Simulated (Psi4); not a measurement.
# SnH2F2 (SMILES [F][SnH2][F]): M06-2X/def2-QZVP (density fitting, core potential, sweep point 5), part 2 of 2

Psi4 1.11. Earlier steps stand in the parts before.

### 3 The triplet at the same level

Contents of run.py:

```python
import psi4

psi4.set_memory('1600 MB')
psi4.set_num_threads(1)
psi4.core.set_output_file('run.log', False)

mol = psi4.geometry("""
0 3
F     -0.64912092    -0.67330942     3.29076907
Sn     0.24358570    -0.13832795    -0.16289439
F     -2.32663080     2.09891881    -1.34624089
H     -0.16516206    -2.92359529    -1.68015550
H      2.99181440     1.49685206    -0.17952398
units bohr
symmetry c1
""")

psi4.set_options({
    'basis': 'def2-QZVP',
    'reference': 'uks',
    'puream': True,
    'scf_type': 'df',
    'dft_radial_points': 99,
    'dft_spherical_points': 590,
    'maxiter': 100,
})

energy_value, wavefunction = psi4.energy("M06-2X", return_wfn=True)
print('E =', round(energy_value, 9))
```

The run is started by

```console
$ python run.py
```

run.log:

```text
=> Loading Basis Set <=

    Name: DEF2-QZVP
    Role: ORBITAL
    Keyword: BASIS

    !!!  WARNING: ECP capability is in beta. Please check occupations closely.  !!!

         ---------------------------------------------------------
                                   SCF
                              UKS Reference
                        1 Threads,   1525 MiB Core
         ---------------------------------------------------------

  ==> Geometry <==

    Molecular point group: c1
    Full point group: C1

    Geometry (in Bohr), charge = 0, multiplicity = 3:

       Center              X                  Y                   Z               Mass
    ------------   -----------------  -----------------  -----------------  -----------------
         F           -0.496043656848    -0.729968195138     3.193609103607    18.998403162730
         SN           0.396662963152    -0.194986725138    -0.260054356393   119.902201630000
         F           -2.173553536848     2.042260034862    -1.443400856393    18.998403162730
         H           -0.012084796848    -2.980254065138    -1.777315466393     1.007825032230
         H            3.144891663152     1.440193284862    -0.276683946393     1.007825032230

  Running in c1 symmetry.

  Rotational constants: A =      0.35630  B =      0.18813  C =      0.13175 [cm^-1]
  Rotational constants: A =  10681.54837  B =   5640.01000  C =   3949.61964 [MHz]
  Nuclear repulsion =  144.609737176078340

  Charge       = 0
  Multiplicity = 3
  Electrons    = 42
  Nalpha       = 22
  Nbeta        = 20

  ==> Algorithm <==

  SCF Algorithm Type is DF.
  DIIS enabled.
  MOM disabled.
  Fractional occupation disabled.
  Guess Type is SAD.
  Energy threshold   = 1.00e-06
  Density threshold  = 1.00e-06
  Integral threshold = 1.00e-12

  ==> Primary Basis <==

  Basis Set: DEF2-QZVP
    Blend: DEF2-QZVP
    Number of shells: 76
    Number of basis functions: 256
    Number of Cartesian functions: 318
    Spherical Harmonics?: true
    Max angular momentum: 4

  Core potential: DEF2-QZVP
    Number of shells: 4
    Number of ECP primitives: 18
    Number of ECP core electrons: 28
    Max angular momentum: 3

  ==> DFT Potential <==

   => LibXC <=

    Version 7.1.2

   => Composite Functional: M06-2X <=

    Deriv               =              1
    GGA                 =           TRUE
    Meta                =           TRUE

    Exchange Hybrid     =           TRUE
    MP2 Hybrid          =          FALSE

   => Exchange Functionals <=

    1.0000   XC_HYB_MGGA_X_M06_2X

   => Exact (HF) Exchange <=

    0.5400               HF

   => Correlation Functionals <=

    1.0000   XC_MGGA_C_M06_2X

   => LibXC Density Thresholds  <==

    XC_MGGA_C_M06_2X:  1.00E-12
    XC_HYB_MGGA_X_M06_2X:  1.00E-15

   => Molecular Quadrature <=

    Radial Scheme          =       TREUTLER
    Pruning Scheme         =           NONE
    Nuclear Scheme         =       TREUTLER

    Blocking Scheme        =         OCTREE
    BS radius alpha        =              1
    Pruning alpha          =              1
    Radial Points          =             99
    Spherical Points       =            590
    Total Points           =         281937
    Total Blocks           =           2096
    Max Points             =            255
    Max Functions          =            245
    Weights Tolerance      =       1.00E-15

   => Loading Basis Set <=

    Name: (DEF2-QZVP AUX)
    Role: JKFIT
    Keyword: DF_BASIS_SCF

  ==> Integral Setup <==

  DFHelper Memory: AOs need 0.205 GiB; user supplied 0.205 GiB.
  SCF_SUBTYPE=INCORE selected. In-core MEM_DF algorithm will be used.
  Using in-core AOs.

  ==> MemDFJK: Density-Fitted J/K Matrices <==

    J tasked:                   Yes
    K tasked:                   Yes
    wK tasked:                   No
    Memory [MiB]:               209
    Algorithm:                 Core
    Schwarz Cutoff:           1E-12
    Mask sparsity (%):       6.0699
    Fitting Condition:        1E-10

   => Auxiliary Basis Set <=

  Basis Set: (DEF2-QZVP AUX)
    Blend: DEF2-UNIVERSAL-JKFIT
    Number of shells: 108
    Number of basis functions: 408
    Number of Cartesian functions: 535
    Spherical Harmonics?: true
    Max angular momentum: 5

  Cached 25.0% of DFT collocation blocks in 0.818 [GiB].

  Minimum eigenvalue in the overlap matrix is 3.4519455345E-04.
  Reciprocal condition number of the overlap matrix is 5.4047897178E-05.
    Using symmetric orthogonalization.

  ==> Pre-Iterations <==

  SCF Guess: Superposition of Atomic Densities via on-the-fly atomic UHF (no occupation information).

   -------------------------
    Irrep   Nso     Nmo
   -------------------------
     A        256     256
   -------------------------
    Total     256     256
   -------------------------

  ==> Iterations <==

                           Total Energy        Delta E     RMS |[F,P]|

   @DF-UKS iter SAD:  -413.31498443755663   -4.13315e+02   0.00000e+00
   @DF-UKS iter   1:  -414.68531517206168   -1.37033e+00   3.33890e-03 DIIS/ADIIS
   @DF-UKS iter   2:  -414.29759472841391    3.87720e-01   5.45367e-03 DIIS/ADIIS
   @DF-UKS iter   3:  -414.92952939987282   -6.31935e-01   9.21075e-04 DIIS/ADIIS
   @DF-UKS iter   4:  -414.94792575783146   -1.83964e-02   1.90839e-04 DIIS/ADIIS
   @DF-UKS iter   5:  -414.94999211777417   -2.06636e-03   1.42940e-04 DIIS/ADIIS
   @DF-UKS iter   6:  -414.95114725634676   -1.15514e-03   7.94528e-05 DIIS
   @DF-UKS iter   7:  -414.95230104376748   -1.15379e-03   5.16445e-05 DIIS
   @DF-UKS iter   8:  -414.95369996740931   -1.39892e-03   4.98794e-05 DIIS
   @DF-UKS iter   9:  -414.95427034089568   -5.70373e-04   4.39457e-05 DIIS
   @DF-UKS iter  10:  -414.95539226533850   -1.12192e-03   3.92179e-05 DIIS
   @DF-UKS iter  11:  -414.95646908706811   -1.07682e-03   2.46310e-05 DIIS
   @DF-UKS iter  12:  -414.95640189797120    6.71891e-05   1.81360e-05 DIIS
   @DF-UKS iter  13:  -414.95663928854145   -2.37391e-04   1.97538e-05 DIIS
   @DF-UKS iter  14:  -414.95664200742374   -2.71888e-06   1.80586e-05 DIIS
   @DF-UKS iter  15:  -414.95665485967493   -1.28523e-05   4.81825e-06 DIIS
   @DF-UKS iter  16:  -414.95666369476766   -8.83509e-06   2.89781e-06 DIIS
   @DF-UKS iter  17:  -414.95666356616840    1.28599e-07   2.77021e-06 DIIS
   @DF-UKS iter  18:  -414.95666504621693   -1.48005e-06   1.27739e-06 DIIS
   @DF-UKS iter  19:  -414.95666567564052   -6.29424e-07   1.08348e-06 DIIS
   @DF-UKS iter  20:  -414.95666667909819   -1.00346e-06   9.98926e-07 DIIS
   @DF-UKS iter  21:  -414.95666850853729   -1.82944e-06   6.84985e-07 DIIS
   @DF-UKS iter  22:  -414.95666973572202   -1.22718e-06   5.09903e-07 DIIS
   @DF-UKS iter  23:  -414.95667007745283   -3.41731e-07   2.77519e-07 DIIS
  Energy and wave function converged.

  ==> Post-Iterations <==

   Electrons on quadrature grid:
      Nalpha   =   22.0000046512 ; deviation = 4.651e-06
      Nbeta    =   20.0000046714 ; deviation = 4.671e-06
      Ntotal   =   42.0000093226 ; deviation = 9.323e-06

   @Spin Contamination Metric:   8.181537389E-03
   @S^2 Expected:                2.000000000E+00
   @S^2 Observed:                2.008181537E+00
   @S   Expected:                1.000000000E+00
   @S   Observed:                1.000000000E+00

    Orbital Energies [Eh]
    ---------------------

    Alpha Occupied:

       1A    -25.209490     2A    -25.209341     3A     -5.378744
       4A     -3.698216     5A     -3.688822     6A     -3.688462
       7A     -1.311883     8A     -1.304926     9A     -1.211841
      10A     -1.205509    11A     -1.204734    12A     -1.196370
      13A     -1.172810    14A     -0.658711    15A     -0.540565
      16A     -0.528386    17A     -0.528073    18A     -0.501446
      19A     -0.491466    20A     -0.489377    21A     -0.478515
      22A     -0.169248

    Alpha Virtual:

      23A     -0.020743    24A     -0.012615    25A      0.040442
      26A      0.056742    27A      0.078024    28A      0.087718
      29A      0.102608    30A      0.138817    31A      0.187021
      32A      0.212477    33A      0.219306    34A      0.226669
      35A      0.261184    36A      0.278178    37A      0.391049
      38A      0.393903    39A      0.394730    40A      0.404188
      41A      0.412677    42A      0.428886    43A      0.432726
      44A      0.454674    45A      0.505833    46A      0.531706
      47A      0.532066    48A      0.533976    49A      0.534598
      50A      0.579699    51A      0.585649    52A      0.588625
      53A      0.615456    54A      0.619952    55A      0.677063
      56A      0.694344    57A      0.699961    58A      0.705863
      59A      0.775501    60A      0.792813    61A      0.873921
      62A      0.987371    63A      1.018000    64A      1.021977
      65A      1.136491    66A      1.141451    67A      1.144620
      68A      1.171795    69A      1.174712    70A      1.197539
      71A      1.218941    72A      1.231537    73A      1.263574
      74A      1.265197    75A      1.318077    76A      1.320770
      77A      1.403290    78A      1.481216    79A      1.488575
      80A      1.497687    81A      1.529670    82A      1.530555
      83A      1.534245    84A      1.612357    85A      1.672872
      86A      1.676516    87A      1.681284    88A      1.696685
      89A      1.702220    90A      1.725319    91A      1.746677
      92A      1.758835    93A      1.773817    94A      1.815645
      95A      1.820973    96A      1.826403    97A      1.842311
      98A      1.869331    99A      1.915351   100A      1.995917
     101A      2.012276   102A      2.012506   103A      2.071377
     104A      2.074401   105A      2.097996   106A      2.117007
     107A      2.233015   108A      2.276733   109A      2.305483
     110A      2.310430   111A      2.335826   112A      2.352210
     113A      2.428676   114A      2.473946   115A      2.477027
     116A      2.615268   117A      2.629337   118A      2.637236
     119A      2.660903   120A      2.674392   121A      2.749094
     122A      2.796205   123A      2.833675   124A      3.085252
     125A      3.152188   126A      3.187718   127A      3.231765
     128A      3.274371   129A      3.275459   130A      3.365221
     131A      3.395962   132A      3.782955   133A      4.099973
     134A      4.178364   135A      4.200893   136A      4.217118
     137A      4.222996   138A      4.259228   139A      4.292471
     140A      4.305833   141A      4.336142   142A      4.363366
     143A      4.442686   144A      4.551084   145A      4.567203
     146A      4.586027   147A      4.680000   148A      4.804492
     149A      5.111747   150A      5.130974   151A      5.153438
     152A      5.188420   153A      5.269438   154A      5.394484
     155A      5.459550   156A      5.470360   157A      5.482950
     158A      5.543076   159A      5.546938   160A      5.551066
     161A      5.581101   162A      5.612194   163A      5.617005
     164A      5.637671   165A      5.681034   166A      5.729814
     167A      5.795369   168A      5.817259   169A      5.894619
     170A      5.906140   171A      5.962979   172A      5.989753
     173A      6.031519   174A      6.083158   175A      6.414081
     176A      6.454807   177A      6.468267   178A      6.489371
     179A      7.191168   180A      7.191635   181A      7.230463
     182A      7.235205   183A      7.239660   184A      7.264199
     185A      7.514348   186A      7.545904   187A      7.546038
     188A      7.550895   189A      7.626873   190A      7.830928
     191A      7.928776   192A      7.933319   193A      7.981905
     194A      7.995428   195A      8.350529   196A      8.378656
     197A      9.177919   198A      9.268352   199A      9.268568
     200A      9.304712   201A      9.314672   202A      9.420752
     203A      9.843030   204A     11.360381   205A     11.361918
     206A     11.364057   207A     11.367183   208A     11.367737
     209A     11.369393   210A     11.370811   211A     11.373111
     212A     11.377441   213A     11.380035   214A     11.380212
     215A     11.380285   216A     11.381093   217A     11.381488
     218A     11.393238   219A     11.404931   220A     11.415410
     221A     11.454561   222A     12.552784   223A     14.466427
     224A     14.473993   225A     14.474235   226A     14.485049
     227A     14.499386   228A     14.519684   229A     14.530121
     230A     14.548634   231A     14.593407   232A     14.662607
     233A     14.664309   234A     14.694161   235A     14.736655
     236A     14.755155   237A     15.021106   238A     15.291090
     239A     15.757645   240A     15.773648   241A     15.803596
     242A     15.805880   243A     16.043397   244A     16.050296
     245A     16.061375   246A     16.069336   247A     16.296940
     248A     16.364011   249A     34.597400   250A     34.636666
     251A     34.703280   252A     54.160735   253A     54.271886
     254A     72.489708   255A    283.186884   256A    283.325526

    Beta Occupied:

       1A    -25.206392     2A    -25.206218     3A     -5.374374
       4A     -3.693522     5A     -3.686338     6A     -3.685721
       7A     -1.303869     8A     -1.296229     9A     -1.203643
      10A     -1.201062    11A     -1.196177    12A     -1.191189
      13A     -1.166356    14A     -0.607068    15A     -0.518417
      16A     -0.507522    17A     -0.499625    18A     -0.485325
      19A     -0.479779    20A     -0.431279

    Beta Virtual:

      21A     -0.249403    22A     -0.018250    23A     -0.015646
      24A      0.002339    25A      0.035192    26A      0.054501
      27A      0.069411    28A      0.103294    29A      0.106519
      30A      0.117722    31A      0.171189    32A      0.178504
      33A      0.192844    34A      0.206365    35A      0.247360
      36A      0.283900    37A      0.380097    38A      0.387080
      39A      0.389078    40A      0.405312    41A      0.410582
      42A      0.429035    43A      0.437357    44A      0.449940
      45A      0.506284    46A      0.521882    47A      0.524855
      48A      0.525227    49A      0.529413    50A      0.573018
      51A      0.577595    52A      0.579949    53A      0.597970
      54A      0.625827    55A      0.655304    56A      0.672302
      57A      0.676512    58A      0.686397    59A      0.733902
      60A      0.747846    61A      0.821559    62A      0.962709
      63A      0.984034    64A      1.001212    65A      1.104046
      66A      1.116384    67A      1.143850    68A      1.161920
      69A      1.168230    70A      1.168289    71A      1.213885
      72A      1.232121    73A      1.242618    74A      1.252142
      75A      1.301191    76A      1.314795    77A      1.385520
      78A      1.459681    79A      1.486373    80A      1.493210
      81A      1.514089    82A      1.522259    83A      1.524468
      84A      1.614309    85A      1.663281    86A      1.672098
      87A      1.677921    88A      1.678634    89A      1.695710
      90A      1.718065    91A      1.729722    92A      1.743330
      93A      1.744984    94A      1.812914    95A      1.822757
      96A      1.824382    97A      1.833094    98A      1.865760
      99A      1.909590   100A      1.951301   101A      1.954676
     102A      1.977018   103A      2.019333   104A      2.033514
     105A      2.036327   106A      2.065888   107A      2.201972
     108A      2.209916   109A      2.223999   110A      2.276786
     111A      2.314568   112A      2.341330   113A      2.345667
     114A      2.366021   115A      2.398221   116A      2.516083
     117A      2.524642   118A      2.533457   119A      2.544866
     120A      2.591118   121A      2.684264   122A      2.768901
     123A      2.789271   124A      2.994203   125A      3.011129
     126A      3.159995   127A      3.190110   128A      3.200529
     129A      3.246868   130A      3.325868   131A      3.387502
     132A      3.787262   133A      4.103169   134A      4.179952
     135A      4.201220   136A      4.217313   137A      4.222328
     138A      4.256728   139A      4.291213   140A      4.309501
     141A      4.334876   142A      4.366221   143A      4.441973
     144A      4.547535   145A      4.563008   146A      4.576830
     147A      4.677701   148A      4.834160   149A      5.108231
     150A      5.127060   151A      5.170108   152A      5.187612
     153A      5.274675   154A      5.302533   155A      5.306760
     156A      5.324208   157A      5.378523   158A      5.393012
     159A      5.445251   160A      5.452663   161A      5.491057
     162A      5.491476   163A      5.519961   164A      5.524202
     165A      5.530738   166A      5.614332   167A      5.682665
     168A      5.684769   169A      5.761140   170A      5.762981
     171A      5.833993   172A      5.879519   173A      5.884597
     174A      6.047814   175A      6.414630   176A      6.455712
     177A      6.471769   178A      6.491446   179A      7.179284
     180A      7.194471   181A      7.207890   182A      7.225353
     183A      7.239580   184A      7.265273   185A      7.380428
     186A      7.408515   187A      7.414143   188A      7.426542
     189A      7.533743   190A      7.768214   191A      7.807515
     192A      7.815750   193A      7.860186   194A      7.883908
     195A      8.191693   196A      8.204821   197A      9.175053
     198A      9.260277   199A      9.266322   200A      9.299662
     201A      9.310859   202A      9.413803   203A      9.846266
     204A     11.356077   205A     11.356903   206A     11.359925
     207A     11.360136   208A     11.364240   209A     11.366281
     210A     11.368471   211A     11.368756   212A     11.372956
     213A     11.376323   214A     11.379845   215A     11.380357
     216A     11.380373   217A     11.380724   218A     11.387358
     219A     11.399659   220A     11.407899   221A     11.447400
     222A     12.547776   223A     14.470046   224A     14.477876
     225A     14.477965   226A     14.488579   227A     14.501890
     228A     14.522662   229A     14.533038   230A     14.551964
     231A     14.594358   232A     14.667706   233A     14.667787
     234A     14.699614   235A     14.738262   236A     14.759549
     237A     15.032221   238A     15.300530   239A     15.764352
     240A     15.779936   241A     15.810371   242A     15.812535
     243A     16.049070   244A     16.055072   245A     16.066857
     246A     16.073610   247A     16.300882   248A     16.367422
     249A     34.599213   250A     34.638508   251A     34.704588
     252A     54.152247   253A     54.263352   254A     72.486465
     255A    283.181376   256A    283.319973

    Final Occupation by Irrep:
              A
    DOCC [    20 ]
    SOCC [     2 ]
    NA   [    22 ]
    NB   [    20 ]

  @DF-UKS Final Energy:  -414.95667007745283

   => Energetics <=

    Nuclear Repulsion Energy =            144.6097371760783403
    One-Electron Energy =                -944.5717104460942437
    Two-Electron Energy =                 404.1710174870211745
    DFT Exchange-Correlation Energy =     -19.1657142944580698
    Empirical Dispersion Energy =           0.0000000000000000
    VV10 Nonlocal Energy =                  0.0000000000000000
    Total Energy =                       -414.9566700774528272

  UHF NO Occupations:
  HONO-2 :   20  A 1.9973127
  HONO-1 :   21  A 1.0000000
  HONO-0 :   22  A 1.0000000
  LUNO+0 :   23  A 0.0026873
  LUNO+1 :   24  A 0.0008477
  LUNO+2 :   25  A 0.0001798
  LUNO+3 :   26  A 0.0001415

Computation Completed

Properties will be evaluated at   0.000000,   0.000000,   0.000000 [a0]

Properties computed using the SCF density matrix

 Multipole Moments:

 ------------------------------------------------------------------------------------
     Multipole            Electronic (a.u.)      Nuclear  (a.u.)        Total (a.u.)
 ------------------------------------------------------------------------------------

 L = 1.  Multiply by 2.5417464519 to convert [e a0] to [Debye]
 Dipole X            :         13.0994487          -12.1669827            0.9324660
 Dipole Y            :         -6.4392858            5.9808578           -0.4584280
 Dipole Z            :         -8.5855186            7.9766790           -0.6088397
 Magnitude           :                                                    1.2042985

 ------------------------------------------------------------------------------------

	total time  =        122 seconds =       2.03 minutes
```

On the terminal:

```text
E = -414.956670077
```

Run time: 2.1 min. Hardware: 1 thread of Intel Xeon 6975P-C (Granite Rapids), shared host; peak memory 1.3 GiB.

### 4 Outcome

This closing draws on all 2 parts.

At M06-2X/def2-QZVP (density fitting, core potential, sweep point 5):

```
                                        quantity          value
                           singlet: total energy  -415.21260 Eh
                          singlet: dipole moment         3.56 D
                            singlet: HOMO energy      -11.24 eV
                            singlet: LUMO energy       -0.39 eV
                          singlet: HOMO–LUMO gap       10.85 eV
                           triplet: total energy  -414.95667 Eh
                          triplet: dipole moment         3.06 D
     triplet: HOMO energy (highest over α and β)       -4.61 eV
                                   triplet: ⟨S²⟩          2.008
vertical energy of the triplet above the singlet       6.964 eV
```

What this shows: At this shape the triplet lies 6.96 eV (161 kcal/mol) above the singlet.
